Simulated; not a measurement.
# Hg4TeO: from a guess to a relaxed structure, part 2 of 3

Aim: relax a trial structure of Hg4TeO and see where it ends.

DFT PBE, scalar-relativistic, plane waves, PAW. Earlier steps stand in the parts before.

### Step 4. Full relaxation

The end of the coarse run is made exact in the group found at a tolerance of 0.06 Å and reduced to its primitive cell.

Input file input.yaml:

```yaml
crystal:
  lattice:
    - [4.6321601443, 0.0, 0.0]
    - [0.0, 4.6321601443, 0.0]
    - [0.0, 0.0, 7.058094266]
  atoms:
    - { symbol: Hg, position: [0.5, 0.0, 0.2952968313] }
    - { symbol: Hg, position: [0.0, 0.5, 0.7047031687] }
    - { symbol: Hg, position: [0.5, 0.0, 0.7047031687] }
    - { symbol: Hg, position: [0.0, 0.5, 0.2952968313] }
    - { symbol: Te, position: [0.0, 0.0, 0.0] }
    - { symbol: O, position: [0.5, 0.5, 0.5] }
basis:
  ecutwfc: 420
kpoints:
  mp_grid: { grid: [8, 8, 6] }
hamiltonian:
  xc: pbe
scf:
  occupations: { method: gaussian, width: 0.1 }
output:
  forces: true
  stress: true
  eigenvalues: true
relax:
  adjacent_minimum: "off"
  f_tol: 0.01
  max_steps: 80
  cell: { stress_tol: 0.05 }
```

The run is started by

```sh
> dft run input.yaml --threads 1 --pin off --max-ram 2048MiB --backend cpu --events-out ev --progress --plain --runs-dir out
```

Log:

```text
Warning: RAYON_NUM_THREADS=1 ignored (pool sized by the plan → 1); use --threads N
Engine: dft, aarch64-unknown-linux-gnu
Pseudopotentials: kind: paw
Pseudopotential: Hg, paw, valence charge 20, recommended cutoff 420 eV (normal), Hg.paw
Pseudopotential: Te, paw, valence charge 16, recommended cutoff 420 eV (normal), Te.paw
Pseudopotential: O, paw, valence charge 6, recommended cutoff 420 eV (normal), O.paw
Functional definition: PBE
  parameter kappa = 0.804
  parameter beta = 0.06672455060314922
  exchange = pbe_x(kappa = kappa, mu = beta*pi^2/3)
  correlation = pbe_c(beta = beta)
Crystal: 6 atoms, lattice volume = 151.445 Å³
Basis set: ecut = 420 eV, 2951 PW (Γ), exchange–correlation on 64×64×96 points (8 copies of the dense FFT grid, shifted against one another)
Bands: 62, of which v1, the nominal top of the filled ones, is band 51 counted from 1 (50 counted from 0)
Symmetry: 16 space group operations
Space group: P4/mmm (ITA 123), of the structure as read, at distance tolerance 5.3e-5 Å
k-points: 60 of 384
Non-local potential: Hg, projectors of the file, l = 0: 3, l = 1: 2, l = 2: 2, l = 3: 1
Non-local potential: Te, projectors of the file, l = 0: 2, l = 1: 2, l = 2: 2, l = 3: 2
Non-local potential: O, projectors of the file, l = 0: 2, l = 1: 2, l = 2: 1
PAW form: soft (Blöchl's): semilocal exchange-correlation on the pseudo side does not see the compensation charge
PAW one-centre angular grid: Hg, 590 points (default); XC on 64 Gauss nodes
PAW one-centre angular grid: Te, 590 points (default); XC on 64 Gauss nodes
PAW one-centre angular grid: O, 110 points (default); XC on 64 Gauss nodes
Initial density: superposition of atomic densities (neutral atoms: chi_scale 0, normalization atom), corrected by the library's trained network
Initial wavefunctions: pseudopotential atomic-orbital guess
Functional: x = pbe(κ = 0.804, μ = 0.2195149727645171), c = pbe(β = 0.06672455060314922)
SCF iter   1: F=—  HF=-62797.873033 eV  |F-HF|=—  |Δ(HF+E_count)|=         —  Δρ=9.26e-3  dr2=2.59e-1  ethr=1.77e-3  ⟨swp⟩=6.6  Hψ=13620  notcnv=0  defer=81
preconditioner: auto → LDOS  [metal: Δε(μ)=0.029 eV  Ē_g=10.521 eV  σ=0.100 eV  W_gap=0.16  n_scr=36 (ndim 8)  ℏωp=23.4 eV  f_vac=0.097  D(μ)=1.86/eV (n_scr^D=6)  β→1.0]
SCF iter   2: F=—  HF=-62797.852157 eV  |F-HF|=—  |Δ(HF+E_count)|=   2.09e-2  Δρ=4.48e-3  dr2=4.91e-2  ethr=2.54e-4  ⟨swp⟩=2.0  Hψ=4742  notcnv=0  defer=200
SCF iter   3: F=—  HF=-62797.850395 eV  |F-HF|=—  |Δ(HF+E_count)|=   1.76e-3  Δρ=7.72e-4  dr2=2.57e-3  ethr=4.81e-5  ⟨swp⟩=2.4  Hψ=5290  notcnv=0  defer=200
SCF iter   4: F=—  HF=-62797.850184 eV  |F-HF|=—  |Δ(HF+E_count)|=   2.11e-4  Δρ=3.33e-4  dr2=2.91e-4  ethr=2.52e-6  ⟨swp⟩=2.0  Hψ=5208  notcnv=0  defer=200
SCF iter   5: F=—  HF=-62797.850144 eV  |F-HF|=—  |Δ(HF+E_count)|=   4.08e-5  Δρ=5.16e-5  dr2=5.02e-6  ethr=2.85e-7  ⟨swp⟩=2.0  Hψ=5216  notcnv=0  defer=200
SCF iter   6: F=—  HF=-62797.850028 eV  |F-HF|=—  |Δ(HF+E_count)|=   1.16e-4  Δρ=1.30e-5  dr2=3.74e-7  ethr=4.92e-9  ⟨swp⟩=2.0  Hψ=5366  notcnv=0  defer=189
SCF iter   7: F=-62797.850028 eV  HF=-62797.850028 eV  |F-HF|=2.91e-8  |Δ(HF+E_count)|=   1.52e-7  Δρ=6.47e-6  dr2=5.47e-8  ethr=9.80e-11  ⟨swp⟩=11.3  Hψ=18292  notcnv=0
SCF 1 converged in 7 iterations: F = -62797.850028 eV  dr2 = 5.47e-8
relax step   1: F+E_penalty+E_count = -62797.85002802 eV  Δ(F+E_penalty+E_count) = +0.000e0 eV  max|allowed force component| = 2.055e-2 eV/Å  Δτ_max = 0.0000 Å  P = +0.047 GPa  Ω = 151.445 Å³  (7 SCF iters, dr2 threshold 1.00e-7 eV, accepted)
Crystal: 6 atoms, lattice volume = 151.335 Å³
Basis set: ecut = 420 eV, 2935 PW (Γ), exchange–correlation on 64×64×96 points (8 copies of the dense FFT grid, shifted against one another)
Initial density: handed on by an earlier stage of this run
Initial wavefunctions: those handed on with the density
iter 1 solved again at ethr=4.47e-6 eV; its pass at ethr=3.10e-3 eV (dr2=4.56e-3 eV) is discarded
SCF iter   1: F=—  HF=-62797.856494 eV  |F-HF|=—  |Δ(HF+E_count)|=         —  Δρ=9.00e-4  dr2=4.02e-3  ethr=4.47e-6  ⟨swp⟩=2.0  Hψ=18860  notcnv=0
preconditioner: auto → LDOS  [metal: Δε(μ)=0.035 eV  Ē_g=10.502 eV  σ=0.100 eV  W_gap=0.19  n_scr=36 (ndim 8)  ℏωp=23.4 eV  f_vac=0.097  D(μ)=2.13/eV (n_scr^D=6)  β→1.0]
SCF iter   2: F=—  HF=-62797.856596 eV  |F-HF|=—  |Δ(HF+E_count)|=   1.02e-4  Δρ=7.46e-4  dr2=2.96e-3  ethr=3.94e-6  ⟨swp⟩=2.1  Hψ=5414  notcnv=0
SCF iter   3: F=—  HF=-62797.856012 eV  |F-HF|=—  |Δ(HF+E_count)|=   5.84e-4  Δρ=1.33e-4  dr2=5.93e-5  ethr=2.90e-6  ⟨swp⟩=2.0  Hψ=5206  notcnv=0
SCF iter   4: F=—  HF=-62797.855918 eV  |F-HF|=—  |Δ(HF+E_count)|=   9.34e-5  Δρ=2.99e-5  dr2=1.53e-6  ethr=5.81e-8  ⟨swp⟩=2.0  Hψ=5445  notcnv=0
SCF iter   5: F=-62797.855919 eV  HF=-62797.855919 eV  |F-HF|=2.26e-8  |Δ(HF+E_count)|=   5.57e-7  Δρ=6.72e-6  dr2=9.84e-8  ethr=5.88e-10  ⟨swp⟩=6.9  Hψ=15502  notcnv=0
SCF 2 converged in 5 iterations: F = -62797.855919 eV  dr2 = 9.84e-8
relax step   2: F+E_penalty+E_count = -62797.85591903 eV  Δ(F+E_penalty+E_count) = -5.891e-3 eV  max|allowed force component| = 2.740e-3 eV/Å  Δτ_max = 0.0007 Å  P = -0.078 GPa  Ω = 151.335 Å³  energy of the carried Pulay correction = +8.116e-5 eV  (5 SCF iters, dr2 threshold 6.00e-7 eV, accepted)
Crystal: 6 atoms, lattice volume = 149.272 Å³
Basis set: ecut = 420 eV, 2929 PW (Γ), exchange–correlation on 64×64×96 points (8 copies of the dense FFT grid, shifted against one another)
iter 1 solved again at ethr=3.58e-5 eV; its pass at ethr=3.10e-3 eV (dr2=3.65e-2 eV) is discarded
SCF iter   1: F=—  HF=-62797.865253 eV  |F-HF|=—  |Δ(HF+E_count)|=         —  Δρ=2.67e-3  dr2=3.65e-2  ethr=3.58e-5  ⟨swp⟩=1.7  Hψ=18457  notcnv=0
preconditioner: auto → LDOS  [metal: Δε(μ)=0.014 eV  Ē_g=10.573 eV  σ=0.100 eV  W_gap=0.08  n_scr=36 (ndim 8)  ℏωp=23.5 eV  f_vac=0.095  D(μ)=2.82/eV (n_scr^D=16)  β→1.0]
SCF iter   2: F=—  HF=-62797.862889 eV  |F-HF|=—  |Δ(HF+E_count)|=   2.36e-3  Δρ=1.58e-3  dr2=1.04e-2  ethr=3.58e-5  ⟨swp⟩=2.0  Hψ=5328  notcnv=0
SCF iter   3: F=—  HF=-62797.860895 eV  |F-HF|=—  |Δ(HF+E_count)|=   1.99e-3  Δρ=3.87e-4  dr2=4.98e-4  ethr=1.02e-5  ⟨swp⟩=2.0  Hψ=5400  notcnv=0
SCF iter   4: F=—  HF=-62797.860805 eV  |F-HF|=—  |Δ(HF+E_count)|=   9.03e-5  Δρ=8.05e-5  dr2=1.41e-5  ethr=4.88e-7  ⟨swp⟩=2.0  Hψ=5532  notcnv=0
SCF iter   5: F=—  HF=-62797.860776 eV  |F-HF|=—  |Δ(HF+E_count)|=   2.84e-5  Δρ=3.22e-5  dr2=1.67e-6  ethr=1.38e-8  ⟨swp⟩=2.0  Hψ=5461  notcnv=0
SCF iter   6: F=—  HF=-62797.860777 eV  |F-HF|=—  |Δ(HF+E_count)|=   1.60e-7  Δρ=1.16e-5  dr2=2.09e-7  ethr=1.63e-9  ⟨swp⟩=2.3  Hψ=5830  notcnv=0
SCF iter   7: F=-62797.860777 eV  HF=-62797.860777 eV  |F-HF|=7.35e-9  |Δ(HF+E_count)|=   3.16e-8  Δρ=2.82e-6  dr2=1.17e-8  ethr=1.24e-10  ⟨swp⟩=6.0  Hψ=14730  notcnv=0
SCF 3 converged in 7 iterations: F = -62797.860777 eV  dr2 = 1.17e-8
relax step   3: F+E_penalty+E_count = -62797.86077656 eV  Δ(F+E_penalty+E_count) = -4.858e-3 eV  max|allowed force component| = 7.772e-2 eV/Å  Δτ_max = 0.0128 Å  P = +0.258 GPa  Ω = 149.272 Å³  energy of the carried Pulay correction = +1.620e-3 eV  (7 SCF iters, dr2 threshold 1.26e-7 eV, accepted)
[... from here on, the SCF cycles and remarks between the steps are left out ...]
relax step   4: F+E_penalty+E_count = -62797.87815046 eV  Δ(F+E_penalty+E_count) = -1.737e-2 eV  max|allowed force component| = 3.021e-2 eV/Å  Δτ_max = 0.0227 Å  P = +0.273 GPa  Ω = 147.376 Å³  energy of the carried Pulay correction = +3.052e-3 eV  (6 SCF iters, dr2 threshold 5.95e-7 eV, accepted)
relax step   5: F+E_penalty+E_count = -62797.89406135 eV  Δ(F+E_penalty+E_count) = -1.591e-2 eV  max|allowed force component| = 8.651e-3 eV/Å  Δτ_max = 0.0039 Å  P = +0.476 GPa  Ω = 145.072 Å³  energy of the carried Pulay correction = +4.817e-3 eV  (6 SCF iters, dr2 threshold 6.00e-7 eV, accepted)
relax step   6: F+E_penalty+E_count = -62797.89005397 eV  Δ(F+E_penalty+E_count) = +4.007e-3 eV  max|allowed force component| = 9.644e-2 eV/Å  Δτ_max = 0.0182 Å  P = -0.729 GPa  Ω = 149.488 Å³  energy of the carried Pulay correction = +1.458e-3 eV  (6 SCF iters, dr2 threshold 6.00e-7 eV, rejected (line search))
relax step   7: F+E_penalty+E_count = -62797.90167160 eV  Δ(F+E_penalty+E_count) = -7.610e-3 eV  max|allowed force component| = 6.031e-3 eV/Å  Δτ_max = 0.0002 Å  P = +0.161 GPa  Ω = 146.310 Å³  energy of the carried Pulay correction = +3.866e-3 eV  (9 SCF iters, accepted)
relax step   8: F+E_penalty+E_count = -62797.90210521 eV  Δ(F+E_penalty+E_count) = -4.336e-4 eV  max|allowed force component| = 2.214e-3 eV/Å  Δτ_max = 0.0005 Å  P = -0.005 GPa  Ω = 146.965 Å³  energy of the carried Pulay correction = +3.365e-3 eV  (5 SCF iters, dr2 threshold 1.49e-7 eV, accepted)
relax step   9: F+E_penalty+E_count = -62797.90582406 eV  Δ(F+E_penalty+E_count) = -3.719e-3 eV  max|allowed force component| = 1.867e-3 eV/Å  Δτ_max = 0.0000 Å  P = +0.028 GPa  Ω = 146.965 Å³  stress off target by 1.74e-1 GPa  SCF on the basis re-selected at this cell (its energy is not comparable with the rows above)  (7 SCF iters)
relax step  10: F+E_penalty+E_count = -62797.90628307 eV  Δ(F+E_penalty+E_count) = -4.590e-4 eV  max|allowed force component| = 6.678e-4 eV/Å  Δτ_max = 0.0005 Å  P = +0.011 GPa  Ω = 146.922 Å³  energy of the carried Pulay correction = +2.476e-5 eV  (5 SCF iters, dr2 threshold 7.55e-8 eV, accepted)
iter 1 solved again at ethr=6.49e-8 eV; its pass at ethr=3.10e-3 eV (dr2=6.62e-5 eV) is discarded
SCF iter   1: F=—  HF=-62797.906328 eV  |F-HF|=—  |Δ(HF+E_count)|=         —  Δρ=3.79e-5  dr2=9.80e-8  ethr=6.49e-8  ⟨swp⟩=4.0  Hψ=24421  notcnv=0
preconditioner: auto → LDOS  [metal: Δε(μ)=0.045 eV  Ē_g=10.694 eV  σ=0.100 eV  W_gap=0.24  n_scr=38 (ndim 8)  ℏωp=23.7 eV  f_vac=0.084  D(μ)=1.83/eV (n_scr^D=6)  β→1.0]
SCF iter   2: F=—  HF=-62797.906292 eV  |F-HF|=—  |Δ(HF+E_count)|=   3.61e-5  Δρ=4.91e-6  dr2=3.96e-8  ethr=9.61e-11  ⟨swp⟩=2.8  Hψ=7106  notcnv=0
SCF iter   3: F=—  HF=-62797.906292 eV  |F-HF|=—  |Δ(HF+E_count)|=   3.79e-8  Δρ=2.26e-6  dr2=8.46e-9  ethr=3.88e-11  ⟨swp⟩=2.4  Hψ=6273  notcnv=0
SCF iter   4: F=—  HF=-62797.906292 eV  |F-HF|=—  |Δ(HF+E_count)|=   2.83e-8  Δρ=5.85e-7  dr2=3.61e-10  ethr=8.29e-12  ⟨swp⟩=2.0  Hψ=5296  notcnv=0
SCF iter   5: F=-62797.906292 eV  HF=-62797.906292 eV  |F-HF|=5.82e-11  |Δ(HF+E_count)|=   2.87e-9  Δρ=1.37e-7  dr2=4.40e-11  ethr=1.00e-12  ⟨swp⟩=7.0  Hψ=14670  notcnv=0
SCF 11 converged in 5 iterations: F = -62797.906292 eV  dr2 = 4.40e-11
relax step  11: F+E_penalty+E_count = -62797.90629175 eV  Δ(F+E_penalty+E_count) = -8.679e-6 eV  max|allowed force component| = 6.806e-4 eV/Å  Δτ_max = 0.0000 Å  P = +0.010 GPa  Ω = 146.922 Å³  stress off target by 3.16e-2 GPa  SCF on the basis re-selected at this cell (its energy is not comparable with the rows above)  (5 SCF iters)
basis re-selected at this cell: Δ(F+E_penalty+E_count) = -8.679e-6 eV, ΔP = -0.000 GPa vs the last step (what re-selecting the basis moved, of the pressure what is left beyond the Pulay correction that the steps carried, after the strain that the cell walked since its last selection, with what the two solves' SCF thresholds leave and, on support functions, any second-order correction that the steps lacked; it is no measure of the basis error at this ecutwfc). This SCF's stress stands 3.16e-2 GPa from its target on what of the cell is left free (relax.cell.stress_tol is 5.00e-2 GPa) and its largest allowed force component is 6.81e-4 eV/Å (relax.f_tol is 1.00e-2 eV/Å): within both
SCF converged after 5 iterations
Free energy (F): -62797.906292 eV
Harris-Foulkes:  -62797.906292 eV  (|F-HF|=5.82e-11)
Internal energy: -62797.897149 eV  (E = F + TS)
E sigma→0 (E₀):  -62797.901720 eV
Entropy (-TS):   -0.009143 eV (-1.524 meV/atom)
Fermi energy:    11.270070 eV
--- Per-component energies (eV) ---
  E_band       = -2005.668726
  E_kinetic    = 2764.016788
  E_local      = -13266.130607  (includes V_loc(G=0)·N_el)
  E_nonlocal   = 29.801058
  E_hartree    = 5945.733967
  E_xc         = -1077.085773
  E_vxc        = -1243.717375  (∫ρ·V_xc dr)
  E_paw        = -44597.524874  (= ΣΔE_a)
  E_vpaw       = -2181.112054  (= ΣTr[D̂ρ^β])
  E_aug_tail   = 0.005791  (compensation charges beyond the density's cutoff)
  E_ewald      = -12596.713498
  E_smearing   = -0.009143  (= −TS)
  E_closure    = 0.000000  (closes the sum)
  Σ components = -62797.906292   (vs F -62797.906292, Δ=0.00e0)
--- Forces (eV/Å), atoms counted from 1 ---
  atom   1  Hg    -0.00000000     0.00000000    -0.00068065
  atom   2  Hg    -0.00000000     0.00000000     0.00068065
  atom   3  Hg     0.00000000     0.00000000     0.00068065
  atom   4  Hg     0.00000000     0.00000000    -0.00068065
  atom   5  Te    -0.00000000    -0.00000000     0.00000000
  atom   6  O      0.00000000     0.00000000    -0.00000000
  max |Σ_I F_I| component: 2.92e-29 eV/Å
--- Stress (GPa, compression-positive) ---
       -0.000337       0.000000      -0.000000
        0.000000      -0.000337      -0.000000
       -0.000000      -0.000000       0.031605
  P = ⅓ Tr σ = 0.0103 GPa (0.103 kbar)
--- Band table (eV; the first three rows and the last of 60) ---
  k-point 0: bands = ["-103.2184", "-103.2181", "-103.2169", "-103.2166", "-51.7158", "-51.7158", "-51.7148", "-51.7148", "-51.6748", "-51.6700", "-51.6622", "-51.6576", "-51.6427", "-51.6427", "-51.6418", "-51.6418", "-25.7495", "-25.7028", "-25.7028", "-25.5714", "-25.5699", "-5.5860", "-0.2930", "3.5206", "3.7948", "3.8634", "3.8893", "3.9012", "4.1265", "4.1265", "4.3252", "4.6837", "4.7658", "4.7658", "4.9958", "4.9958", "5.3638", "5.3638", "5.5162", "5.5327", "5.6292", "5.7873", "6.0266", "6.0407", "6.2036", "8.8688", "8.8688", "9.6033", "10.4960", "10.4960", "11.7492", "12.8783", "13.0751", "13.4745", "14.4575", "14.4575", "15.1925", "16.0149", "16.0149", "17.6108", "18.3486", "21.0272"]
  k-point 1: bands = ["-103.2184", "-103.2181", "-103.2169", "-103.2166", "-51.7157", "-51.7157", "-51.7148", "-51.7148", "-51.6748", "-51.6699", "-51.6622", "-51.6576", "-51.6427", "-51.6427", "-51.6418", "-51.6418", "-25.7495", "-25.7028", "-25.7028", "-25.5714", "-25.5699", "-5.5858", "-0.2893", "3.4984", "3.7956", "3.8597", "3.8627", "3.9548", "4.1481", "4.1481", "4.3033", "4.7026", "4.7259", "4.7259", "5.0092", "5.0092", "5.3581", "5.3581", "5.5152", "5.5162", "5.5315", "5.6069", "6.0267", "6.0406", "6.6010", "8.9273", "8.9273", "9.6265", "10.4334", "10.4334", "11.7907", "11.9700", "13.1796", "13.9360", "14.4682", "14.4682", "15.7083", "16.0191", "16.0191", "17.0424", "19.0631", "21.1157"]
  k-point 2: bands = ["-103.2184", "-103.2181", "-103.2169", "-103.2166", "-51.7157", "-51.7157", "-51.7148", "-51.7148", "-51.6748", "-51.6699", "-51.6622", "-51.6576", "-51.6427", "-51.6427", "-51.6418", "-51.6418", "-25.7495", "-25.7028", "-25.7028", "-25.5714", "-25.5699", "-5.5855", "-0.2817", "3.4551", "3.7971", "3.8412", "3.8611", "4.0365", "4.2000", "4.2000", "4.2395", "4.6431", "4.6431", "4.7436", "5.0310", "5.0310", "5.2731", "5.3461", "5.3461", "5.5161", "5.5241", "5.5643", "6.0268", "6.0406", "7.1314", "9.0597", "9.0597", "9.7156", "10.2931", "10.2931", "11.0679", "11.9067", "12.7375", "14.4901", "14.4901", "14.7755", "16.0254", "16.0254", "16.3185", "16.7918", "20.0642", "20.1112"]
  k-point 59: bands = ["-103.2177", "-103.2177", "-103.2174", "-103.2174", "-51.7299", "-51.7289", "-51.6958", "-51.6949", "-51.6723", "-51.6723", "-51.6628", "-51.6618", "-51.6599", "-51.6599", "-51.6290", "-51.6281", "-25.7490", "-25.7030", "-25.7030", "-25.5703", "-25.5698", "-5.5152", "0.2407", "3.9024", "3.9505", "3.9505", "4.0616", "4.0616", "4.5241", "4.5241", "4.5877", "4.6840", "4.9302", "4.9302", "4.9783", "4.9783", "5.1313", "5.1400", "5.2609", "5.2675", "5.2675", "5.3352", "5.4805", "7.6395", "7.6395", "7.7712", "7.7712", "8.0173", "8.2878", "10.9765", "10.9765", "12.6415", "12.6678", "12.7155", "12.7155", "13.6329", "14.2907", "15.7061", "15.7061", "18.5949", "21.4580", "21.4580"]
--- Relaxed structure (9 steps of the walk, 8 accepted, 2 SCFs on fresh bases) ---
  F+E_penalty+E_count = -62797.90629175 eV   max|allowed force component| = 6.806e-4 eV/Å   (the final SCF, on the basis selected at the relaxed cell)
  cell:  # Å, volume = 146.9222 Å³
    - [4.379678367661478, 9.205242039388686e-34, 0.0]
    - [1.2552602780984572e-33, 4.379678367661478, 0.0]
    - [0.0, 0.0, 7.659545925433889]
  atoms:
    - { symbol: Hg, position: [0.49999999999999994, -3.414703182084177e-35, 0.2944363443156863] }
    - { symbol: Hg, position: [1.7989787830464855e-34, 0.49999999999999994, 0.7055636556843137] }
    - { symbol: Hg, position: [0.49999999999999994, 4.868286700735937e-35, 0.7055636556843137] }
    - { symbol: Hg, position: [-6.989111071059328e-35, 0.49999999999999994, 0.2944363443156863] }
    - { symbol: Te, position: [3.0804060413886565e-35, -1.3033528197966943e-35, -8.192596143755381e-20] }
    - { symbol: O, position: [0.49999999999999994, 0.49999999999999994, 0.5] }
```

It took 5 min on 1 thread of Arm Neoverse V2, shared host; peak memory 0.66 GiB.

The steps of the relaxation:

| step | energy from step 1 (eV/cell) | largest force component (eV/Å) | pressure (GPa) | volume (Å³) |
| --- | --- | --- | --- | --- |
| 1 | 0.0000 | 0.0205 | 0.05 | 151.44 |
| 2 | -0.0059 | 0.0027 | -0.08 | 151.34 |
| 3 | -0.0107 | 0.0777 | 0.26 | 149.27 |
| 4 | -0.0281 | 0.0302 | 0.27 | 147.38 |
| 5 | -0.0440 | 0.0087 | 0.48 | 145.07 |
| 6 | -0.0400 | 0.0964 | -0.73 | 149.49 |
| 7 | -0.0516 | 0.0060 | 0.16 | 146.31 |
| 8 | -0.0521 | 0.0022 | -0.01 | 146.96 |
| 9 | -0.0558 | 0.0019 | 0.03 | 146.96 |
| 10 | -0.0563 | 0.0007 | 0.01 | 146.92 |
| 11 | -0.0563 | 0.0007 | 0.01 | 146.92 |

Step 1 is the start. Steps 9, 11 each repeat the geometry before them on a plane-wave basis chosen anew, so the energy can jump there without any move. Step 6 was tried and not accepted.

|  | before | after | change |
| --- | --- | --- | --- |
| a (Å) | 4.632 | 4.380 | -5.5 % |
| b (Å) | 4.632 | 4.380 | -5.5 % |
| c (Å) | 7.058 | 7.660 | +8.5 % |
| volume (Å³/atom) | 25.24 | 24.49 | -3.0 % |
| shortest distance (Å) | 2.730 | 2.697 | -1.2 % |
| space group (0.01 Å) | P4/mmm | P4/mmm | same |

The run keeps the 16 symmetry operations of the start, so it could not have lowered the symmetry.

[end of part 2 of 3]
